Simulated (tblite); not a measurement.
**GFN1-xTB run of CH2NSeSi− (SMILES N#C[SiH2][Se-])**

Aim: the energy difference between two shapes of CH2NSeSi− at GFN1-xTB, from 2 runs. 

The calculation is run with tblite 0.8.0.

6 further runs of the same task are left out: 6 set aside as unsound or not needed.

### 1 The structure to begin with

CH2NSeSi− has 6 atoms, charge -1, and is taken as a singlet. As SMILES, `N#C[SiH2][Se-]`. Geometry: optimised at GFN1-xTB.

Bond lengths: N1–C2 1.161 Å, C2–Si3 1.885 Å, Si3–Se4 2.092 Å, Si3–H5 1.458 Å, Si3–H6 1.458 Å. Angles: N1–C2–Si3 174.7°, C2–Si3–Se4 115.0°, C2–Si3–H5 98.1°, C2–Si3–H6 98.1°, Se4–Si3–H5 120.4°, Se4–Si3–H6 120.4°, H5–Si3–H6 100.4°.

### 2 The harmonic vibrations at GFN1-xTB

File geom.xyz:

```xyz
6
start geometry
N      0.665323    -2.175243     0.874854
C      0.409641    -1.113182     0.481837
Si    -0.155352     0.544998    -0.213632
Se    -2.041486     0.528417    -1.118657
H      1.035029     0.855939    -0.995475
H      0.086855     1.359071     0.971072
```

File calc.py:

```python
# GFN1-xTB harmonic vibrations
import json
import numpy as np
from tblite.interface import Calculator
from tblite.interface import symbols_to_numbers
from ase.data import atomic_masses

symbols = list(map(str, np.loadtxt("geom.xyz", skiprows=2, usecols=0, dtype=str, ndmin=1)))
numbers = np.array(symbols_to_numbers(symbols))
positions = np.loadtxt("geom.xyz", skiprows=2, usecols=(1, 2, 3), ndmin=2) / 0.52917721

calculator = Calculator("GFN1-xTB", numbers, positions, charge=-1, uhf=0)
calculator.set("verbosity", 0)
calculator.set("accuracy", 0.01)
result = calculator.singlepoint()
h = 0.005  # bohr
n = positions.size
H, D = np.zeros((n, n)), np.zeros((n, 3))
for a in range(n):
    g, d = [], []
    for sign in (1, -1):
        x = positions.ravel().copy()
        x[a] += sign * h
        calculator.update(x.reshape(-1, 3))
        y = calculator.singlepoint()
        g.append(y.get('gradient').ravel())
        d.append(y.get('dipole'))
    H[a], D[a] = (g[0] - g[1]) / (2 * h), (d[0] - d[1]) / (2 * h)
mass = np.repeat(atomic_masses[numbers], 3)
H = (H + H.T) / 2 / np.sqrt(np.outer(mass, mass))
# project out translations and rotations
com = positions - atomic_masses[numbers] @ positions / atomic_masses[numbers].sum()
T = [np.tile(v, len(numbers)) for v in np.eye(3)] + [np.cross(com, v).ravel() for v in np.eye(3)]
U, sv, _ = np.linalg.svd((np.array(T) * np.sqrt(mass)).T)
Q = U[:, (sv > 1e-3 * sv.max()).sum():]
w, V = np.linalg.eigh(Q.T @ H @ Q)
freq = np.sign(w) * np.sqrt(np.abs(w)) * 5140.487
inten = (((Q @ V).T / np.sqrt(mass)) @ D) ** 2
inten = inten.sum(axis=1) * 974.88
print(f"E = {result.get('energy'):.8f} Eh, max gradient {np.abs(result.get('gradient')).max():.2e} Eh/bohr")
print("mode   frequency/cm^-1   IR/(km/mol)")
for i, (v, s) in enumerate(zip(freq, inten), 1):
    print(f"{i:4d} {v:14.2f} {s:14.3f}")
zpe = freq[freq > 0].sum() / 2 / 219474.63
print(f"imaginary modes: {(freq < -10).sum()}, zero-point energy {zpe:.6f} Eh = {zpe * 2625.4996:.4f} kJ/mol")
out = {k: np.asarray(result.get(k)).tolist() for k in ("energy", "gradient", "charges", "dipole", "orbital-energies", "orbital-occupations")}
out.update(symbols=symbols, positions=(positions * 0.529177210903).tolist(), frequencies=freq.tolist(), intensities=inten.tolist(), zpe=zpe)
json.dump(out, open("results.json", "w"))
```

On the command line:

```sh
$ python calc.py
```

Log:

```text
E = -11.84692480 Eh, max gradient 1.28e-05 Eh/bohr
mode   frequency/cm^-1   IR/(km/mol)
   1          99.58          4.574
   2         242.93         19.189
   3         365.87          1.053
   4         516.57         36.883
   5         528.62         57.414
   6         665.62          2.571
   7         751.22          4.529
   8         822.41        320.698
   9         976.65        301.099
  10        2096.26         41.209
  11        2121.92        335.117
  12        2240.55         71.688
imaginary modes: 0, zero-point energy 0.026035 Eh = 68.3558 kJ/mol
```

Run time: 0.67 s. Hardware: 1 thread of Intel Xeon at 2.50GHz (Skylake/Cascade Lake), shared host.

### 3 The distorted shape: energy and gradient at GFN1-xTB

File script.py:

```python
import json
import numpy as np
from ase import Atom, Atoms
from tblite.ase import TBLite
from ase.units import Hartree
from ase.units import Debye

mol = Atoms([
    Atom("N", (0.844359, -2.693471, 1.104412)),
    Atom("C", (0.396120, -1.152540, 0.481650)),
    Atom("Si", (-0.088660, 0.531810, -0.179830)),
    Atom("Se", (-2.041140, 0.575030, -1.130890)),
    Atom("H", (1.023480, 0.849410, -1.084640)),
    Atom("H", (0.015260, 1.376130, 1.016880)),
])
start = mol.get_positions()

mol.calc = TBLite(method="GFN1-xTB", charge=-1, accuracy=0.1, spin_polarization=1.0)
print(f"Potential energy: {mol.get_potential_energy() / Hartree:.6f} Eh")
print(f"Dipole: {np.linalg.norm(mol.get_dipole_moment()) / Debye:.4f} D")
print("Charges:", np.round(mol.get_charges(), 4))
print("Forces (eV/angstrom):")
for a, F in zip(mol, mol.get_forces()):
    print(f"{a.symbol:<2} {F[0]:11.6f} {F[1]:11.6f} {F[2]:11.6f}")
json.dump(dict(energy=mol.get_potential_energy(), forces=mol.get_forces().tolist(), dipole=mol.get_dipole_moment().tolist(), charges=mol.get_charges().tolist(),
               symbols=mol.get_chemical_symbols(), start=start.tolist(), final=mol.positions.tolist()), open("results.json", "w"))
```

On the command line:

```sh
$ python script.py
```

Log:

```text
------------------------------------------------------------
  cycle        total energy    energy error   density error
------------------------------------------------------------
      1     -10.68525475600  -1.0729268E+01   5.3604206E-01
      2     -10.13377403313   5.5148072E-01   9.3865823E-01
      3     -11.51953721946  -1.3857632E+00   2.7633513E-01
      4     -11.22703607258   2.9250115E-01   3.2181597E-01
      5     -11.59654341484  -3.6950734E-01   8.6457417E-02
      6     -11.61957916131  -2.3035746E-02   3.9633402E-03
      7     -11.61694567763   2.6334837E-03   2.9064495E-02
      8     -11.61706256609  -1.1688845E-04   2.8439253E-02
      9     -11.61909497989  -2.0324138E-03   1.2794443E-02
     10     -11.61957491675  -4.7993686E-04   3.8641355E-03
     11     -11.61962325599  -4.8339245E-05   3.9663360E-04
     12     -11.61962314257   1.1341963E-07   4.7047834E-04
     13     -11.61962381172  -6.6914566E-07   6.8344449E-05
     14     -11.61962382627  -1.4549926E-08   4.4644951E-06
     15     -11.61962382632  -5.5234040E-11   1.5670380E-06
------------------------------------------------------------

 total:                                   0.017 sec
Potential energy: -11.619624 Eh
Dipole: 4.4538 D
Charges: [-0.4365  0.0634 -0.1968 -0.251  -0.0897 -0.0893]
Forces (eV/angstrom):
N    -3.154009   10.292502   -4.236869
C     2.887840   -9.081799    3.795766
Si   -1.396805   -0.714583   -0.492165
Se    1.383976   -0.247840    0.732922
H    -0.008021   -0.050081    0.413988
H     0.287018   -0.198199   -0.213641
```

Run time: 0.39 s. Hardware: 1 thread of Intel Xeon at 2.50GHz (Skylake/Cascade Lake), shared host.

### 4 What came out

At GFN1-xTB:

```
                                 quantity         value
                first shape: total energy  -11.84692 Eh
                 first shape: HOMO energy      -5.20 eV
                 first shape: LUMO energy      -1.95 eV
               first shape: HOMO–LUMO gap       3.25 eV
    first shape: largest force on an atom    0.001 eV/Å
  first shape: lowest harmonic wavenumber      100 cm⁻¹
 first shape: highest harmonic wavenumber     2241 cm⁻¹
           first shape: zero-point energy   68.4 kJ/mol
            distorted shape: total energy  -11.61962 Eh
distorted shape: largest force on an atom   11.569 eV/Å
   energy change with the atoms displaced      6.185 eV
```

With the atoms displaced the energy rises by 6.19 eV (597 kJ/mol). All 12 modes (first shape) are real, so the shape is a minimum at this level. Mulliken charges (first shape) run from -0.41 on N1 to +0.17 on C2.
